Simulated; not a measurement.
# C2H7Ga: molecular dynamics

Aim: follow the molecule's vibrations and see whether its bonds hold. The start is relaxed first. Runs: 250 steps of 0.5 fs under a Langevin thermostat at 200 K; 40 steps of 2.5 fs under a Langevin thermostat at 200 K.

Method: RKS r2SCAN-D4/def2-SVP.

## (1) The structure to begin with

Bond lengths: Ga1–H2 1.570 Å, Ga1–H3 1.570 Å, Ga1–C4 1.980 Å, C4–H5 1.110 Å, C4–H6 1.110 Å, C4–C7 1.520 Å, C7–H8 1.110 Å, C7–H9 1.110 Å, C7–H10 1.110 Å. Angles (14 of 15 angles, heavy atoms first): Ga1–C4–C7 109.5°, H2–Ga1–C4 120.0°, H3–Ga1–C4 120.0°, Ga1–C4–H5 109.5°, Ga1–C4–H6 109.5°, H5–C4–C7 109.4°, H6–C4–C7 109.4°, C4–C7–H8 109.5°, C4–C7–H9 109.5°, C4–C7–H10 109.5°, H2–Ga1–H3 120.0°, H5–C4–H6 109.4°, H8–C7–H9 109.4°, H8–C7–H10 109.4°.

Coordinates:

```xyz
10

Ga    0.0000    0.0000    0.0000
H     0.0000    0.0000    1.5700
H     1.3596    0.0000   -0.7850
C    -1.7147    0.0000   -0.9900
H    -2.2748   -0.9305   -0.7608
H    -2.3188    0.8797   -0.6846
C    -1.4385    0.0696   -2.4831
H    -2.3553   -0.2101   -3.0429
H    -1.1392    1.1028   -2.7568
H    -0.6190   -0.6331   -2.7415
```

## (2) Preparing the start

The input, input.yaml:

```yaml
crystal:
  periodic: [false, false, false]
  atoms:
    - { symbol: Ga, position_ang: [0.0, 0.0, 0.0] }
    - { symbol: H, position_ang: [0.0, 0.0, 1.57] }
    - { symbol: H, position_ang: [1.3596, 0.0, -0.785] }
    - { symbol: C, position_ang: [-1.7147, 0.0, -0.99] }
    - { symbol: H, position_ang: [-2.2748, -0.9305, -0.7608] }
    - { symbol: H, position_ang: [-2.3188, 0.8797, -0.6846] }
    - { symbol: C, position_ang: [-1.4385, 0.0696, -2.4831] }
    - { symbol: H, position_ang: [-2.3553, -0.2101, -3.0429] }
    - { symbol: H, position_ang: [-1.1392, 1.1028, -2.7568] }
    - { symbol: H, position_ang: [-0.619, -0.6331, -2.7415] }
basis:
  gaussian: { orbitals: def2-SVP }
hamiltonian:
  xc: r2scan
  dispersion: d4
relax:
  f_tol: 0.02
  max_steps: 40
output:
  orbitals: {}
```

Run with:

```sh
$ dft run input.yaml --threads 4 --pin off --max-ram 5120MiB --backend cpu --events-out ev --progress --plain --runs-dir out
```

What it wrote, shortened:

```text
Warning: RAYON_NUM_THREADS=4 ignored (pool sized by the plan → 4); use --threads N
[...]
Functional definition: r2SCAN
[...]
1077 factors; their error is unknown
[...]
mean field -54555.57076613 eV, -2004.8802465612 hartree, gradient 1.5e-5 eV, S^2 0.000000; 0 other end points of the search recorded, 0 dependent functions left out
[...]
reference -54555.57077781 eV, -2004.8802469904 hartree; 25, 25 occupied and 70, 70 virtual orbitals, 1077 factors
relax step   1: F+E_penalty+E_count = -54555.60991241 eV  Δ(F+E_penalty+E_count) = +0.000e0 eV  max|allowed force component| = 3.767e-1 eV/Å  Δτ_max = 0.0000 Å  (26 SCF iters, accepted)
[...]
relax step   5: F+E_penalty+E_count = -54555.71286691 eV  Δ(F+E_penalty+E_count) = -8.668e-4 eV  max|allowed force component| = 2.315e-2 eV/Å  Δτ_max = 0.0257 Å  (30 SCF iters, accepted)
[...]
relax step   6: F+E_penalty+E_count = -54555.71299374 eV  Δ(F+E_penalty+E_count) = -1.268e-4 eV  max|allowed force component| = 9.047e-3 eV/Å  Δτ_max = 0.0161 Å  (29 SCF iters, accepted)
1077 factors; their error is unknown
[...]
mean field -54555.67417389 eV, -2004.8840467263 hartree, gradient 1.6e-5 eV, S^2 0.000000; 1 other end points of the search recorded, 0 dependent functions left out
[...]
reference -54555.67418572 eV, -2004.8840471610 hartree; 25, 25 occupied and 70, 70 virtual orbitals, 1077 factors
Total energy: -54555.71300557 eV, -2004.8854737642 hartree
Atom 0 at     0.015589     0.041203     0.055994 Å, force     0.009047     0.001071     0.001313 eV/Å
Atom 1 at    -0.062375     0.023001     1.624911 Å, force     0.002478    -0.000954    -0.005329 eV/Å
Atom 2 at     1.419432     0.104375    -0.648821 Å, force    -0.002467     0.001520     0.006952 eV/Å
Atom 3 at    -1.640292    -0.027121    -1.011702 Å, force     0.001434    -0.001098     0.002392 eV/Å
Atom 4 at    -2.156503    -0.963617    -0.723241 Å, force    -0.005042    -0.002897    -0.001343 eV/Å
Atom 5 at    -2.303867     0.773596    -0.633056 Å, force    -0.005062     0.002857     0.000195 eV/Å
Atom 6 at    -1.478638     0.063005    -2.529163 Å, force    -0.002582    -0.000398     0.000678 eV/Å
Atom 7 at    -2.446324    -0.001638    -3.056168 Å, force     0.002355     0.001259     0.000624 eV/Å
Atom 8 at    -1.006971     1.011795    -2.832906 Å, force     0.000688     0.000688    -0.003446 eV/Å
Atom 9 at    -0.840750    -0.746199    -2.920550 Å, force    -0.000849    -0.002047    -0.002035 eV/Å
Dipole moment:    -0.143486    -0.006154    -0.079954 e Å
```

Run time: 11 s. Hardware: 4 threads of Arm Neoverse V1, shared host; peak memory 0.16 GiB.

Relaxation path:

| step | energy from step 1 (eV) | largest force component (eV/Å) |
| --- | --- | --- |
| 1 | 0.0000 | 0.3767 |
| 2 | -0.0800 | 0.2251 |
| 3 | -0.0964 | 0.1020 |
| 4 | -0.1021 | 0.0692 |
| 5 | -0.1030 | 0.0232 |
| 6 | -0.1031 | 0.0090 |

Step 1 is the start.

After: Bond lengths: Ga1–H2 1.571 Å, Ga1–H3 1.572 Å, Ga1–C4 1.971 Å, C4–H5 1.108 Å, C4–H6 1.107 Å, C4–C7 1.529 Å, C7–H8 1.104 Å, C7–H9 1.102 Å, C7–H10 1.102 Å. Angles (14 of 15 angles, heavy atoms first): Ga1–C4–C7 116.5°, H2–Ga1–C4 119.9°, H3–Ga1–C4 120.6°, Ga1–C4–H5 106.2°, Ga1–C4–H6 107.1°, H5–C4–C7 111.0°, H6–C4–C7 111.1°, C4–C7–H8 112.2°, C4–C7–H9 111.7°, C4–C7–H10 111.7°, H2–Ga1–H3 119.5°, H5–C4–H6 104.1°, H8–C7–H9 107.1°, H8–C7–H10 107.1°.

## (3) Run 1

250 steps of 0.5 fs under a Langevin thermostat at 200 K, from the relaxed start.

The input, input.yaml:

```yaml
crystal:
  periodic: [false, false, false]
  atoms:
    - { symbol: Ga, position_ang: [0.015589, 0.041203, 0.055994] }
    - { symbol: H, position_ang: [-0.062375, 0.023001, 1.624911] }
    - { symbol: H, position_ang: [1.419432, 0.104375, -0.648821] }
    - { symbol: C, position_ang: [-1.640292, -0.027121, -1.011702] }
    - { symbol: H, position_ang: [-2.156503, -0.963617, -0.723241] }
    - { symbol: H, position_ang: [-2.303867, 0.773596, -0.633056] }
    - { symbol: C, position_ang: [-1.478638, 0.063005, -2.529163] }
    - { symbol: H, position_ang: [-2.446324, -0.001638, -3.056168] }
    - { symbol: H, position_ang: [-1.006971, 1.011795, -2.832906] }
    - { symbol: H, position_ang: [-0.84075, -0.746199, -2.92055] }
basis:
  gaussian: { orbitals: def2-SVP }
hamiltonian:
  xc: r2scan
  dispersion: d4
md:
  timestep: 0.5
  n_steps: 250
  ensemble: nvt_langevin
  temperature: 200.0
  initial_velocities: maxwell_boltzmann
  seed: 254319
  friction: 0.01
```

Run with:

```sh
$ dft run input.yaml --threads 4 --pin off --max-ram 5120MiB --backend cpu --events-out ev --progress --plain --runs-dir out
```

What it wrote, shortened:

```text
Warning: RAYON_NUM_THREADS=4 ignored (pool sized by the plan → 4); use --threads N
[...]
[... 1 set-up line as earlier in the session ...]
[...]
1077 factors; their error is unknown
[...]
mean field -54555.67418241 eV, -2004.8840470396 hartree, gradient 1.2e-5 eV, S^2 0.000000; 0 other end points of the search recorded, 0 dependent functions left out
[...]
reference -54555.67419420 eV, -2004.8840474728 hartree; 25, 25 occupied and 70, 70 virtual orbitals, 1077 factors
md step     0: t =     0.00 fs  T =   180.0 K  F+E_penalty+E_count = -54555.71300227 eV  E_kin = 0.232668 eV  (26 SCF iters)
[...]
md step    31: t =    15.50 fs  T =   122.1 K  F+E_penalty+E_count = -54555.64022026 eV  E_kin = 0.157854 eV  (31 SCF iters)
[...]
md step    62: t =    31.00 fs  T =   119.1 K  F+E_penalty+E_count = -54555.58974051 eV  E_kin = 0.153930 eV  (30 SCF iters)
[...]
md step    93: t =    46.50 fs  T =   151.1 K  F+E_penalty+E_count = -54555.61536902 eV  E_kin = 0.195368 eV  (30 SCF iters)
[...]
md step   122: t =    61.00 fs  T =   141.2 K  F+E_penalty+E_count = -54555.59620463 eV  E_kin = 0.182459 eV  (30 SCF iters)
md step   123: t =    61.50 fs  T =   135.6 K  F+E_penalty+E_count = -54555.59463897 eV  E_kin = 0.175298 eV  (30 SCF iters)
```

## (4) More of the same log: dynamics from the start

Output, continued, shortened:

```text
md step   124: t =    62.00 fs  T =   146.3 K  F+E_penalty+E_count = -54555.59705773 eV  E_kin = 0.189109 eV  (30 SCF iters)
[...]
md step   155: t =    77.50 fs  T =   129.7 K  F+E_penalty+E_count = -54555.55843542 eV  E_kin = 0.167677 eV  (30 SCF iters)
[...]
md step   186: t =    93.00 fs  T =   123.9 K  F+E_penalty+E_count = -54555.55756653 eV  E_kin = 0.160166 eV  (31 SCF iters)
[...]
md step   217: t =   108.50 fs  T =   165.3 K  F+E_penalty+E_count = -54555.54451875 eV  E_kin = 0.213631 eV  (31 SCF iters)
[...]
md step   248: t =   124.00 fs  T =   173.0 K  F+E_penalty+E_count = -54555.55210861 eV  E_kin = 0.223661 eV  (31 SCF iters)
md step   249: t =   124.50 fs  T =   166.3 K  F+E_penalty+E_count = -54555.54601064 eV  E_kin = 0.214991 eV  (30 SCF iters)
[...]
Atom 0 at     0.075779     0.207554    -0.009904 Å, force    -0.728908    -0.868820     1.195575 eV/Å
Atom 1 at     0.141342    -0.717452     1.351726 Å, force     0.007587     0.490297    -0.657109 eV/Å
Atom 2 at     1.424021     0.631839    -0.603165 Å, force     0.357558     0.243640    -0.343849 eV/Å
Atom 3 at    -1.715645     0.596363    -0.780380 Å, force    -0.165903     0.737636     0.842472 eV/Å
Atom 4 at    -2.574806     0.339310    -0.109312 Å, force     0.584090    -0.233994    -0.239755 eV/Å
Atom 5 at    -1.795594     1.697328    -0.846127 Å, force     0.160631     0.138086    -0.025544 eV/Å
Atom 6 at    -1.874970     0.025365    -2.161824 Å, force    -1.215600    -0.043540    -0.266124 eV/Å
Atom 7 at    -2.796176     0.382384    -2.663541 Å, force    -0.081134    -0.087949     0.185807 eV/Å
Atom 8 at    -1.095528     0.330405    -2.834195 Å, force     0.962781     0.088127    -0.538790 eV/Å
Atom 9 at    -1.943272    -1.061549    -2.140942 Å, force     0.118897    -0.463483    -0.152684 eV/Å
Dipole moment:    -0.131569     0.115548    -0.152654 e Å
```

Wall time 6.9 min (4 threads of Arm Neoverse V1, shared host); peak memory 0.16 GiB.

## (5) What the atoms did

One step in 13; energies are changes from step 0:

| time (fs) | T (K) | potential energy change (meV/atom) |
| --- | --- | --- |
| 0.0 | 180 | 0.0 |
| 6.5 | 105 | 6.9 |
| 13.0 | 91 | 12.6 |
| 19.5 | 108 | 9.4 |
| 26.0 | 131 | 9.3 |
| 32.5 | 184 | 6.6 |
| 39.0 | 118 | 14.1 |
| 45.5 | 149 | 10.1 |
| 52.0 | 138 | 10.3 |
| 58.5 | 172 | 8.8 |
| 65.0 | 156 | 11.5 |
| 71.5 | 136 | 14.4 |
| 78.0 | 138 | 14.3 |
| 84.5 | 170 | 11.6 |
| 91.0 | 147 | 12.0 |
| 97.5 | 191 | 10.5 |
| 104.0 | 198 | 9.5 |
| 110.5 | 141 | 20.3 |
| 117.0 | 148 | 20.6 |
| 123.5 | 176 | 16.2 |
| 125.0 | 162 | 17.9 |

time (fs), T (K) and a bar:
```
      0.0        180 ##################
      5.5        122 ##
     11.0        129 ####
     16.5        146 #########
     21.5        144 ########
     27.0        170 ###############
     32.5        184 ####################
     38.0        126 ###
     43.5        177 #################
     49.0        153 ###########
     54.5        153 ###########
     60.0        157 ############
     65.0        156 ############
     70.5        157 ############
     76.0        114 
     81.5        155 ###########
     87.0        157 ############
     92.5        129 ####
     98.0        194 ######################
    103.5        206 ##########################
    108.5        165 ##############
    114.0        222 ##############################
    119.5        140 #######
    125.0        162 #############
```

## (6) Positions and forces

Positions (Å) and forces (eV/Å):

```xyz
10
time_fs=15.5 T=122 dE=0.0728
Ga    0.025    0.028    0.052    0.123   -0.032   -0.367
H     0.095    0.044    1.603   -0.162   -0.022    0.288
H     1.446    0.073   -0.658   -0.230   -0.018   -0.064
C    -1.676    0.056   -0.986   -0.115   -0.426    0.491
H    -2.339   -0.814   -0.679    0.520    0.777   -0.062
H    -2.178    0.985   -0.625   -0.068   -0.329   -0.070
C    -1.521    0.083   -2.503    0.507    0.811    0.077
H    -2.515    0.144   -2.975    0.129   -0.081   -0.305
H    -0.907    0.966   -2.832   -0.521   -0.406    0.152
H    -0.960   -0.784   -2.870   -0.183   -0.276   -0.138
10
time_fs=31.0 T=119 dE=0.1233
Ga    0.036    0.039    0.054    0.051   -0.031   -1.003
H    -0.068   -0.041    1.565    0.160   -0.018    0.821
H     1.366   -0.007   -0.807   -0.098    0.024    0.284
C    -1.657    0.154   -0.936    0.258    0.664   -0.857
H    -2.308   -0.621   -0.575   -0.601   -0.896    0.414
H    -2.186    1.073   -0.616    0.130    0.125    0.013
C    -1.565    0.102   -2.471   -1.250   -0.617   -0.307
H    -2.546    0.309   -3.004    0.556   -0.362    0.643
H    -0.926    0.873   -2.858    0.891    0.637   -0.301
H    -1.198   -0.879   -2.864   -0.097    0.475    0.292
10
time_fs=47.0 T=160 dE=0.0895
Ga    0.055    0.059    0.035    0.359    0.077   -0.650
H     0.063   -0.074    1.556   -0.100   -0.061    0.732
H     1.507    0.099   -0.629   -0.362   -0.006   -0.055
C    -1.663    0.217   -0.929   -0.046   -0.218    1.054
H    -2.340   -0.546   -0.442    0.399    0.353   -0.517
H    -2.089    1.168   -0.540    0.078    0.033   -0.261
C    -1.642    0.116   -2.443    0.354   -0.238    0.076
H    -2.636    0.313   -2.837   -0.371    0.171   -0.444
H    -0.903    0.791   -2.937   -0.368   -0.241    0.278
H    -1.387   -0.923   -2.716    0.058    0.131   -0.212
10
time_fs=62.5 T=154 dE=0.1106
Ga    0.078    0.085    0.021    0.141   -0.042   -0.243
H     0.115   -0.130    1.562   -0.009   -0.008    0.197
H     1.448    0.177   -0.755   -0.079    0.009   -0.006
C    -1.661    0.274   -0.878    0.281   -0.281   -1.232
H    -2.365   -0.386   -0.389   -0.601   -0.256    0.584
H    -1.961    1.309   -0.685   -0.263    0.304    0.380
C    -1.752    0.078   -2.418   -0.159    0.153    0.685
H    -2.768    0.336   -2.826    0.660   -0.302    0.238
H    -1.023    0.754   -2.838    0.319    0.570   -0.705
H    -1.433   -0.918   -2.761   -0.290   -0.148    0.104
10
time_fs=78.0 T=138 dE=0.1431
Ga    0.095    0.110    0.031   -0.664    0.017   -0.325
H     0.109   -0.104    1.603    0.118    0.036   -0.251
H     1.386    0.310   -0.861   -0.065   -0.068    0.205
C    -1.703    0.324   -0.885    0.238   -0.013    1.064
H    -2.522   -0.159   -0.268    0.686    0.133   -0.679
H    -1.858    1.397   -0.679   -0.107    0.309   -0.031
C    -1.798    0.055   -2.373    0.595   -0.240   -1.046
H    -2.798    0.217   -2.779   -0.532    0.146    0.021
H    -1.130    0.670   -3.060   -0.333   -0.465    1.031
H    -1.577   -1.006   -2.605    0.064    0.145    0.011
10
time_fs=94.0 T=136 dE=0.1586
Ga    0.079    0.144    0.018    0.145    0.548    0.142
H     0.308   -0.193    1.574   -0.228   -0.035   -0.485
H     1.412    0.520   -0.785   -0.308   -0.220    0.053
C    -1.705    0.437   -0.845   -0.177    0.170   -0.257
H    -2.487   -0.024   -0.235   -0.187   -0.285    0.285
H    -1.953    1.541   -0.763    0.438   -0.698   -0.123
C    -1.848   -0.017   -2.321   -1.132    0.279    0.917
H    -2.872    0.157   -2.726    0.275    0.130    0.240
H    -1.171    0.546   -2.913    0.904    0.703   -1.025
H    -1.657   -1.067   -2.521    0.271   -0.591    0.253
10
time_fs=109.5 T=146 dE=0.1947
Ga    0.071    0.188    0.003    0.147   -0.843    0.981
H     0.090   -0.576    1.502    0.163    0.637   -1.050
H     1.374    0.552   -0.803    0.006   -0.006    0.167
C    -1.679    0.519   -0.802   -0.007   -0.376   -0.438
H    -2.462    0.122   -0.129    0.016    0.281   -0.130
H    -1.734    1.609   -0.852   -0.344    0.507    0.258
C    -1.870   -0.005   -2.239    1.110   -0.129   -0.439
H    -2.878    0.240   -2.624    0.210   -0.050   -0.107
H    -1.071    0.392   -2.962   -1.033   -0.229    0.822
H    -1.736   -1.108   -2.272   -0.269    0.207   -0.063
10
time_fs=125.0 T=162 dE=0.1790
Ga    0.076    0.208   -0.010   -0.729   -0.869    1.196
H     0.141   -0.718    1.352    0.008    0.490   -0.657
H     1.424    0.632   -0.603    0.358    0.244   -0.344
C    -1.716    0.596   -0.780   -0.166    0.738    0.843
H    -2.575    0.339   -0.109    0.584   -0.234   -0.240
H    -1.796    1.697   -0.846    0.161    0.138   -0.025
C    -1.875    0.025   -2.162   -1.216   -0.043   -0.266
H    -2.796    0.382   -2.663   -0.081   -0.088    0.186
H    -1.095    0.330   -2.834    0.963    0.088   -0.539
H    -1.943   -1.062   -2.141    0.119   -0.464   -0.153
```

Reading of run 1. Against a set 200 K the second half averages 160 K with a spread of 24 K; 14 meV/atom has gone into potential energy, and a thermostat that acts over some 100 fs has not made it up in 125 fs. No bond forms or breaks.

[end of part 1 of 2]
